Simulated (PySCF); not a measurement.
# C4H10OSi: a tour of settings, part 2 of 2

PySCF 2.14.0. Atoms count from 0. Earlier steps stand in the parts before.

### Step 6. Indirect couplings: BHandHLYP/pcseg-1

The job: settings as JSON, then the geometry in Å.

```
{"job": {"kind": "j", "xc": "BHandHLYP", "basis": "pcseg-1"}, "charge": 0, "multiplicity": 1}
C      2.510490    -0.708899    -0.682866
C      1.429637     0.328179    -0.413006
O      0.788263     0.041413     0.799714
Si    -0.777177    -0.064312     1.198657
C     -2.163075    -0.431499    -0.018086
C     -2.124107     1.040021     0.488697
H      2.062303    -1.693257    -0.792573
H      3.208172    -0.737929     0.150087
H      3.049385    -0.457838    -1.592514
H      1.876629     1.326505    -0.330436
H      0.708301     0.343375    -1.236336
H     -0.694058    -0.545115     2.553561
H     -1.968182    -0.564782    -1.075386
H     -3.036611    -0.994424     0.279901
H     -1.898947     1.785863    -0.264514
H     -2.978622     1.341642     1.077978
```

With the program's defaults for keys left out, this is: BHandHLYP/pcseg-1 indirect spin-spin coupling, non-relativistic, gas phase.

The program printed:

```text
coarse grid: 13256 points
cycle   1  E = -522.8271890087  dE =  7.698e-01  |g| = 5.829e-01  |ddm| = 3.767e+00
cycle   2  E = -522.8251517704  dE =  2.037e-03  |g| = 6.289e-01  |ddm| = 9.423e-01
cycle   3  E = -522.8994944374  dE = -7.434e-02  |g| = 6.858e-02  |ddm| = 5.249e-01
cycle   4  E = -522.9001900935  dE = -6.957e-04  |g| = 3.531e-02  |ddm| = 8.263e-02
cycle   5  E = -522.9005161557  dE = -3.261e-04  |g| = 4.662e-03  |ddm| = 3.838e-02
cycle   6  E = -522.9005213513  dE = -5.196e-06  |g| = 1.257e-03  |ddm| = 5.363e-03
final grid: 121688 points
cycle   7  E = -522.9370364379  dE = -1.417e-05  |g| = 3.341e-03  |ddm| = 1.194e-02
cycle   8  E = -522.9370367333  dE = -2.954e-07  |g| = 3.245e-03  |ddm| = 5.879e-03
cycle   9  E = -522.9370394022  dE = -2.669e-06  |g| = 3.238e-04  |ddm| = 2.893e-03
cycle  10  E = -522.9370394241  dE = -2.194e-08  |g| = 1.300e-04  |ddm| = 4.511e-04
cycle  11  E = -522.9370394275  dE = -3.329e-09  |g| = 3.126e-05  |ddm| = 1.305e-04
cycle  12  E = -522.9370394277  dE = -2.534e-10  |g| = 5.861e-06  |ddm| = 4.156e-05
converged SCF energy = -522.9370394277

Indirect spin-spin couplings (Hz)
  i      j    bonds     total        FC       PSO       DSO        SD
  0 C    1 C    1     53.907    54.240    -0.532     0.199         -
  0 C    2 O    2     -5.502    -5.643     0.155    -0.015         -
  0 C    3 Si   3     -2.315    -2.298    -0.067     0.045     0.005
  0 C    6 H    1    143.009   141.547     0.805     0.657         -
  0 C    7 H    1    144.621   143.197     0.777     0.647         -
  0 C    8 H    1    139.470   137.936     0.919     0.615         -
  0 C    9 H    2     -1.858    -1.793     0.131    -0.196         -
  0 C   10 H    2     -2.084    -2.029     0.113    -0.168         -
  0 C   11 H    4     -0.258    -0.169     0.127    -0.216         -
  0 C   15 H    5     -0.183    -0.084     0.154    -0.253         -
  1 C    2 O    1      1.632     3.030    -1.243    -0.155         -
  1 C    3 Si   2      3.429     3.154     0.302     0.048    -0.075
  1 C    4 C    3      0.233     0.249    -0.007    -0.009         -
  1 C    5 C    3     -0.176    -0.173     0.010    -0.013         -
  1 C    6 H    2     -5.733    -5.688     0.062    -0.107         -
  1 C    7 H    2     -5.733    -5.698     0.080    -0.115         -
  1 C    8 H    2      1.150     1.050     0.219    -0.119         -
  1 C    9 H    1    160.761   159.816    -0.023     0.968         -
  1 C   10 H    1    154.311   153.253     0.032     1.026         -
  1 C   11 H    3      4.406     4.732     0.168    -0.493         -
  1 C   12 H    4      0.197     0.160    -0.085     0.122         -
  2 O    3 Si   1    -13.549    -7.443    -5.817     0.067    -0.357
  2 O    4 C    2     -2.207    -2.004    -0.238     0.035         -
  2 O    5 C    2     -2.907    -2.699    -0.242     0.034         -
  2 O    6 H    3     -1.422    -1.306    -0.068    -0.047         -
  2 O    7 H    3     -1.687    -1.548    -0.063    -0.076         -
  2 O    8 H    3    -10.681   -10.835    -0.070     0.224         -
  2 O    9 H    2     -6.589    -6.026    -0.589     0.026         -
  2 O   10 H    2     -2.128    -1.471    -0.705     0.048         -
  2 O   11 H    2    -21.102   -21.033    -0.117     0.048         -
  2 O   12 H    3     -0.424    -0.333    -0.142     0.051         -
  2 O   13 H    3     -0.149    -0.270    -0.121     0.242         -
  2 O   14 H    3     -0.192    -0.101    -0.136     0.045         -
  2 O   15 H    3     -0.353    -0.463    -0.129     0.239         -
  3 Si   4 C    1    -47.033   -49.138     1.562    -0.096     0.639
  3 Si   5 C    1    -48.076   -50.175     1.545    -0.096     0.650
  3 Si   6 H    4      0.268     0.236    -0.009     0.053    -0.012
  3 Si   7 H    4      0.341     0.369    -0.163     0.183    -0.048
  3 Si   8 H    4     -0.861    -0.891    -0.179     0.236    -0.027
  3 Si   9 H    3     -1.661    -1.684    -0.140     0.244    -0.082
  3 Si  10 H    3     -4.528    -4.580     0.079    -0.031     0.004
  3 Si  11 H    1   -310.381  -310.301     0.866    -0.376    -0.570
  3 Si  12 H    2      5.411     5.090     0.019     0.168     0.133
  3 Si  13 H    2      4.287     4.085    -0.138     0.173     0.167
  3 Si  14 H    2      5.572     5.224     0.027     0.167     0.153
  3 Si  15 H    2      4.576     4.380    -0.140     0.177     0.159
  4 C    5 C    1     24.029    23.126     0.707     0.196         -
  4 C    8 H    5     -0.154    -0.101     0.089    -0.142         -
  4 C    9 H    4      0.189     0.270     0.145    -0.226         -
  4 C   10 H    4      0.235     0.098    -0.112     0.249         -
  4 C   11 H    2      5.673     6.029     0.088    -0.444         -
  4 C   12 H    1    158.761   157.090     0.863     0.808         -
  4 C   13 H    1    159.786   158.172     0.834     0.780         -
  4 C   14 H    2     -4.415    -4.751     0.549    -0.213         -
  4 C   15 H    2     -4.167    -4.509     0.565    -0.224         -
  5 C    9 H    4      0.151     0.180     0.037    -0.065         -
  5 C   11 H    2      6.368     6.727     0.091    -0.451         -
  5 C   12 H    2     -4.417    -4.755     0.550    -0.212         -
  5 C   13 H    2     -4.203    -4.547     0.568    -0.225         -
  5 C   14 H    1    159.733   158.081     0.850     0.802         -
  5 C   15 H    1    159.203   157.589     0.837     0.777         -
  6 H    7 H    2    -13.508   -12.986     2.051    -2.573         -
  6 H    8 H    2    -13.458   -12.853     2.142    -2.747         -
  6 H    9 H    3     11.364    12.321     1.894    -2.851         -
  6 H   10 H    3      4.102     4.091     0.296    -0.285         -
  6 H   11 H    5     -0.226     0.075     0.181    -0.482         -
  6 H   12 H    6      0.186     0.004    -0.331     0.513         -
  6 H   13 H    6     -0.169     0.002     0.178    -0.349         -
  6 H   14 H    6     -0.204     0.005     0.298    -0.507         -
  6 H   15 H    6     -0.387     0.006     0.496    -0.889         -
  7 H    8 H    2    -13.749   -13.131     2.155    -2.773         -
  7 H    9 H    3      3.511     3.583     0.425    -0.497         -
  7 H   10 H    3     10.961    11.903     1.863    -2.804         -
  7 H   11 H    5     -0.184     0.016     0.212    -0.412         -
  7 H   12 H    6     -0.197     0.047     0.431    -0.676         -
  7 H   13 H    6     -0.352     0.014     0.513    -0.879         -
  7 H   14 H    6     -0.258     0.021     0.454    -0.732         -
  7 H   15 H    6     -0.345     0.055     0.538    -0.938         -
  8 H    9 H    3      1.275     1.313     0.381    -0.419         -
  8 H   10 H    3      1.030     1.068     0.377    -0.415         -
  8 H   11 H    5     -0.159     0.354     0.676    -1.189         -
  8 H   13 H    6     -0.326    -0.016     0.507    -0.817         -
  8 H   14 H    6     -0.152    -0.023     0.257    -0.386         -
  8 H   15 H    6     -0.309     0.041     0.549    -0.899         -
  9 H   10 H    2    -10.237    -9.924     1.619    -1.933         -
  9 H   11 H    4     -0.996    -0.225     0.751    -1.522         -
  9 H   12 H    5     -0.205    -0.005     0.367    -0.567         -
  9 H   13 H    5     -0.633    -0.088     0.770    -1.314         -
  9 H   14 H    5      0.255     0.096    -0.243     0.403         -
  9 H   15 H    5     -0.436    -0.056     0.509    -0.888         -
 10 H   11 H    4     -1.635    -0.427     0.745    -1.953         -
 10 H   12 H    5      0.729    -0.027    -1.288     2.044         -
 10 H   13 H    5     -0.367    -0.059     0.420    -0.728         -
 10 H   14 H    5      0.576     0.060    -0.862     1.379         -
 10 H   15 H    5     -0.328     0.056     0.519    -0.903         -
 11 H   12 H    3     -1.402     0.034     0.916    -2.352         -
 11 H   13 H    3      0.475     0.938     0.270    -0.733         -
 11 H   14 H    3     -1.378     0.071     0.922    -2.371         -
 11 H   15 H    3      0.262     0.742     0.283    -0.764         -
 12 H   13 H    2    -13.986   -13.642     2.240    -2.584         -
 12 H   14 H    3     12.819    12.549     0.240     0.030         -
 12 H   15 H    3      5.510     6.238     1.595    -2.323         -
 13 H   14 H    3      5.838     6.571     1.608    -2.341         -
 13 H   15 H    3     13.243    12.983     0.299    -0.038         -
 14 H   15 H    2    -13.944   -13.590     2.249    -2.603         -
```

Run time: 26 s. Hardware: 1 thread of Arm Neoverse V1, shared host; peak memory 0.74 GiB.

This basis has no tight s functions, so the Fermi-contact terms are rough.

Key values: J(Si3,H11) -310.4 Hz, J(C4,H13) 159.5 Hz, J(C4,H12) 159.2 Hz (means over like pairs).

### Step 7. Run by run: NMR shifts

Shifts (ppm) of some atoms, chosen among heavy atoms and hydrogens apart, means over like atoms, with basis size and wall time:

```csv
run,C1,C0,C4,H11,H6,O2,Si3,functions,time
revPBE/6-31G*,60.1,19.9,0.0,5.01,1.13,-8.7,-55.6,108,22 s
KT2/pcSseg-1,63.6,20.9,-1.5,4.83,1.20,2.7,-74.7,159,23 s
```

### Step 8. Run by run: spin-spin couplings

Couplings (Hz), each a mean over the pairs like the one named, with basis size and wall time:

```csv
run,Si3–H11,C4–H12,C4–H13,C1–H9,C0–H6,C0–C1,Si3–C4,functions,time
KT2/aug-cc-pVDZ in chloroform,-250.7,150.6,150.1,145.2,139.1,72.7,-26.9,232,28 s
BHandHLYP/pcseg-1,-310.4,159.2,159.5,157.5,142.4,53.9,-47.6,138,26 s
```

### Step 9. What came out

The summary covers parts 1 to 2.

```
                                                                  quantity                                            value
   13C shifts against TMS (revPBE/6-31G*, means over atoms taken as alike)                              60.1, 19.9, 0.0 ppm
    1H shifts against TMS (revPBE/6-31G*, means over atoms taken as alike)                 5.01, 3.88, 1.15, 1.13, 0.48 ppm
                                    17O shifts against H2O (revPBE/6-31G*)                                         -8.7 ppm
                                   29Si shifts against TMS (revPBE/6-31G*)                                        -55.6 ppm
potential on the surface of density 0.002 e/bohr³, 1st and 99th percentile                               -1.05 V and 0.73 V
                           largest coupling of the table (KT2/aug-cc-pVDZ)                      1J(Si,H) Si3–H11, -250.7 Hz
                                                 range of the shift of Si3                               -74.7 to -55.6 ppm
                                 range of J(Si3,H11), mean over like pairs                              -310.4 to -250.7 Hz
                                             property runs in this session  5, of which 1 failed and 0 gave unsound results
```

In words: Single values in the summary come from the first sound run of each kind (revPBE/6-31G*; KT2/aug-cc-pVDZ), which need not be the best level. At revPBE/6-31G*: The widest tensor belongs to Si3: span 351 ppm, with a paramagnetic part of -425 ppm. Of the pairs tabulated at KT2/aug-cc-pVDZ, Si3–H11 couples most strongly (-250.7 Hz; Fermi contact -251.2 Hz). Couplings across rotatable bonds belong to this one conformer; where others are populated, the observed values are averages. Across the 2 runs the shift of Si3 moves most, between -74.7 (KT2/pcSseg-1) and -55.6 ppm (revPBE/6-31G*). The coupling Si3–H11, as a mean over pairs of its kind, runs from -310.4 Hz (BHandHLYP/pcseg-1) to -250.7 Hz (KT2/aug-cc-pVDZ in chloroform). Couplings from bases without tight functions are rough.
